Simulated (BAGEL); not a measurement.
# HF/6-31G(d) (density fitting with qzvpp-jkfit, spherical functions) run of CH3BClNO (SMILES [H]/N=C(/Cl)OB)

What is the vertical singlet–triplet gap of CH3BClNO at HF/6-31G* (density fitting with qzvpp-jkfit, spherical functions)? 

Program for the calculation: BAGEL 1.2.2.

2 further runs of the same task are left out: 2 set aside as unsound or not needed.

## 1. The system as given

The species is CH3BClNO (8 atoms), meant as a singlet with charge 0. As SMILES, `[H]/N=C(/Cl)OB`. The coordinates come from a PBE0-D4/def2-TZVP relaxation. This is one conformer, not always the lowest.

Bond lengths: B1–O2 1.360 Å, O2–C3 1.360 Å, C3–N4 1.245 Å, C3–Cl5 1.719 Å, B1–H6 1.190 Å, B1–H7 1.196 Å, N4–H8 1.018 Å. Angles: B1–O2–C3 123.0°, O2–C3–N4 128.9°, O2–C3–Cl5 110.0°, N4–C3–Cl5 121.1°, O2–B1–H6 115.9°, O2–B1–H7 119.8°, C3–N4–H8 111.8°, H6–B1–H7 124.3°.

## 2. The energy at HF/6-31G(d) (density fitting with qzvpp-jkfit, spherical functions)

input.json

```json
{ "bagel": [

{
  "title": "molecule",
  "basis": "6-31gs.json",
  "df_basis": "qzvpp-jkfit",
  "angstrom": true,
  "geometry": [
    { "atom": "B", "xyz": [      -0.778100,       1.060300,       0.318100 ] },
    { "atom": "O", "xyz": [       0.509700,       0.629600,       0.237600 ] },
    { "atom": "C", "xyz": [       0.859000,      -0.563700,      -0.314300 ] },
    { "atom": "N", "xyz": [       0.324100,      -1.679100,      -0.170300 ] },
    { "atom": "Cl", "xyz": [       2.271000,      -0.374900,      -1.276700 ] },
    { "atom": "H", "xyz": [      -0.944100,       2.100400,       0.873000 ] },
    { "atom": "H", "xyz": [      -1.656100,       0.401400,      -0.157000 ] },
    { "atom": "H", "xyz": [      -0.493400,      -1.631200,       0.433900 ] }
  ]
},

{ "title": "hf" },

{ "title": "print", "file": "orbitals.molden", "orbitals": true }

]}
```

The basis set 6-31G* is read from a file made from the Basis Set Exchange's data (not shown).

On the command line:

```
$ BAGEL_NUM_THREADS=1 BAGEL input.json > input.out
```

Output:

```text
* using 1 threads per process

  ===============================================================
  ===============================================================

  *** Geometry ***

  { "atom" : "B", "xyz" : [     -1.470396,      2.003677,      0.601122 ] },
  { "atom" : "O", "xyz" : [      0.963193,      1.189772,      0.448999 ] },
  { "atom" : "C", "xyz" : [      1.623275,     -1.065239,     -0.593941 ] },
  { "atom" : "N", "xyz" : [      0.612460,     -3.173039,     -0.321820 ] },
  { "atom" : "Cl", "xyz" : [      4.291568,     -0.708458,     -2.412613 ] },
  { "atom" : "H", "xyz" : [     -1.784090,      3.969181,      1.649731 ] },
  { "atom" : "H", "xyz" : [     -3.129575,      0.758536,     -0.296687 ] },
  { "atom" : "H", "xyz" : [     -0.932391,     -3.082521,      0.819952 ] },

  Number of auxiliary basis functions:      486

  Since a DF basis is specified, we compute 2- and 3-index integrals:
    o Being stored without compression. Storage requirement is 0.025 GB

  Number of basis functions:       80
  Number of electrons      :       46

    * METHOD: MOLECULE                             0.21

  *** RHF ***

  === Nuclear Repulsion ===
   201.6289761501

      * DIIS with orbital gradients will be used.

  === RHF iteration (6-31gs.json) ===
      0       -652.86851514          0.02129133           0.06
      1       -653.01897700          0.01397430           0.05
      2       -653.09262320          0.00177153           0.05
      3       -653.09526004          0.00082587           0.05
      4       -653.09562876          0.00025008           0.05
      5       -653.09571768          0.00012605           0.05
      6       -653.09573350          0.00004733           0.05
      7       -653.09573631          0.00001346           0.05
      8       -653.09573647          0.00000518           0.05
      9       -653.09573649          0.00000227           0.07
     10       -653.09573649          0.00000086           0.06
     11       -653.09573649          0.00000029           0.06
     12       -653.09573649          0.00000013           0.06
     13       -653.09573649          0.00000005           0.05
     14       -653.09573649          0.00000001           0.06
     15       -653.09573649          0.00000001           0.06
    * SCF iteration converged.

    * Permanent dipole moment:
           (    0.736080,    -0.492404,    -0.397213) a.u.

    * METHOD: HF                                   1.05

    * METHOD: PRINT                                0.01

  ===============================================================
```

Run time: 1.6 s. Hardware: 1 thread of Arm Neoverse V2, shared host; peak memory 0.11 GiB.

## 3. The triplet at the same level

hf.json

```json
{ "bagel": [

{
  "title": "molecule",
  "basis": "6-31gs.json",
  "df_basis": "qzvpp-jkfit",
  "angstrom": true,
  "geometry": [
    { "atom": "B", "xyz": [   -0.778100,    1.060300,    0.318100 ] },
    { "atom": "O", "xyz": [    0.509700,    0.629600,    0.237600 ] },
    { "atom": "C", "xyz": [    0.859000,   -0.563700,   -0.314300 ] },
    { "atom": "N", "xyz": [    0.324100,   -1.679100,   -0.170300 ] },
    { "atom": "Cl", "xyz": [    2.271000,   -0.374900,   -1.276700 ] },
    { "atom": "H", "xyz": [   -0.944100,    2.100400,    0.873000 ] },
    { "atom": "H", "xyz": [   -1.656100,    0.401400,   -0.157000 ] },
    { "atom": "H", "xyz": [   -0.493400,   -1.631200,    0.433900 ] }
  ]
},
{ "title": "uhf", "nopen": 2 },
{ "title": "print", "file": "orbitals.molden", "orbitals": true }

]}
```

The basis set 6-31G* is read from a file made from the Basis Set Exchange's data (not shown).

On the command line:

```
$ BAGEL_NUM_THREADS=1 BAGEL hf.json > hf.out
```

Output:

```text
* using 1 threads per process

  ===============================================================
  ===============================================================

  *** Geometry ***

  { "atom" : "B", "xyz" : [     -1.470396,      2.003677,      0.601122 ] },
  { "atom" : "O", "xyz" : [      0.963193,      1.189772,      0.448999 ] },
  { "atom" : "C", "xyz" : [      1.623275,     -1.065239,     -0.593941 ] },
  { "atom" : "N", "xyz" : [      0.612460,     -3.173039,     -0.321820 ] },
  { "atom" : "Cl", "xyz" : [      4.291568,     -0.708458,     -2.412613 ] },
  { "atom" : "H", "xyz" : [     -1.784090,      3.969181,      1.649731 ] },
  { "atom" : "H", "xyz" : [     -3.129575,      0.758536,     -0.296687 ] },
  { "atom" : "H", "xyz" : [     -0.932391,     -3.082521,      0.819952 ] },

  Number of auxiliary basis functions:      486

  Since a DF basis is specified, we compute 2- and 3-index integrals:
    o Being stored without compression. Storage requirement is 0.025 GB

  Number of basis functions:       80
  Number of electrons      :       46

    * METHOD: MOLECULE                             0.21

  *** Open-shell HF ***

  === Nuclear Repulsion ===
   201.6289761501

      * DIIS with orbital gradients will be used.

  === UHF iteration (6-31gs.json) ===
      0       -652.57495423          0.04168526           0.11
      1       -652.73818188          0.02859556           0.11
      2       -652.80148431          0.01885865           0.11
      3       -652.84525622          0.00223104           0.11
      4       -652.85055598          0.00130505           0.11
      5       -652.85245059          0.00076090           0.12
      6       -652.85309861          0.00031365           0.11
      7       -652.85322257          0.00020352           0.11
      8       -652.85327765          0.00012546           0.11
      9       -652.85330232          0.00006327           0.11
     10       -652.85330739          0.00003002           0.11
     11       -652.85330847          0.00001850           0.11
     12       -652.85330897          0.00001436           0.11
     13       -652.85330920          0.00001205           0.11
     14       -652.85330940          0.00001068           0.11
     15       -652.85330976          0.00000769           0.11
     16       -652.85331003          0.00000447           0.11
     17       -652.85331011          0.00000261           0.11
     18       -652.85331013          0.00000159           0.11
     19       -652.85331015          0.00000095           0.11
     20       -652.85331015          0.00000056           0.11
     21       -652.85331015          0.00000039           0.11
     22       -652.85331016          0.00000024           0.11
     23       -652.85331016          0.00000020           0.13
     24       -652.85331016          0.00000017           0.12
     25       -652.85331016          0.00000014           0.11
     26       -652.85331017          0.00000009           0.11
     27       -652.85331017          0.00000006           0.11
     28       -652.85331017          0.00000005           0.11
     29       -652.85331017          0.00000004           0.11
     30       -652.85331017          0.00000003           0.11
     31       -652.85331017          0.00000002           0.11
     32       -652.85331017          0.00000002           0.11
     33       -652.85331017          0.00000002           0.11
     34       -652.85331017          0.00000001           0.11
     35       -652.85331017          0.00000001           0.11
     36       -652.85331017          0.00000001           0.11
    * SCF iteration converged.

    * S^2 (UHF) is 2.0155

    * Permanent dipole moment:
           (    1.044838,    -0.715890,    -0.448510) a.u.

    * METHOD: UHF                                  4.19

    * METHOD: PRINT                                0.01

  ===============================================================
```

Run time: 4.8 s. Hardware: 1 thread of Arm Neoverse V2, shared host; peak memory 0.11 GiB.

## 4. Outcome

Level: HF/6-31G* (density fitting with qzvpp-jkfit, spherical functions).

| quantity | value |
| --- | --- |
| singlet: total energy | -653.09574 Eh |
| singlet: dipole moment | 2.47 D |
| singlet: HOMO energy | -11.73 eV |
| singlet: LUMO energy | 2.69 eV |
| singlet: HOMO–LUMO gap | 14.42 eV |
| triplet: total energy | -652.85331 Eh |
| triplet: dipole moment | 3.42 D |
| triplet: ⟨S²⟩ | 2.015 |
| vertical energy of the triplet above the singlet | 6.597 eV |

**Reading.** At this shape the triplet lies 6.60 eV (636 kJ/mol) above the singlet.
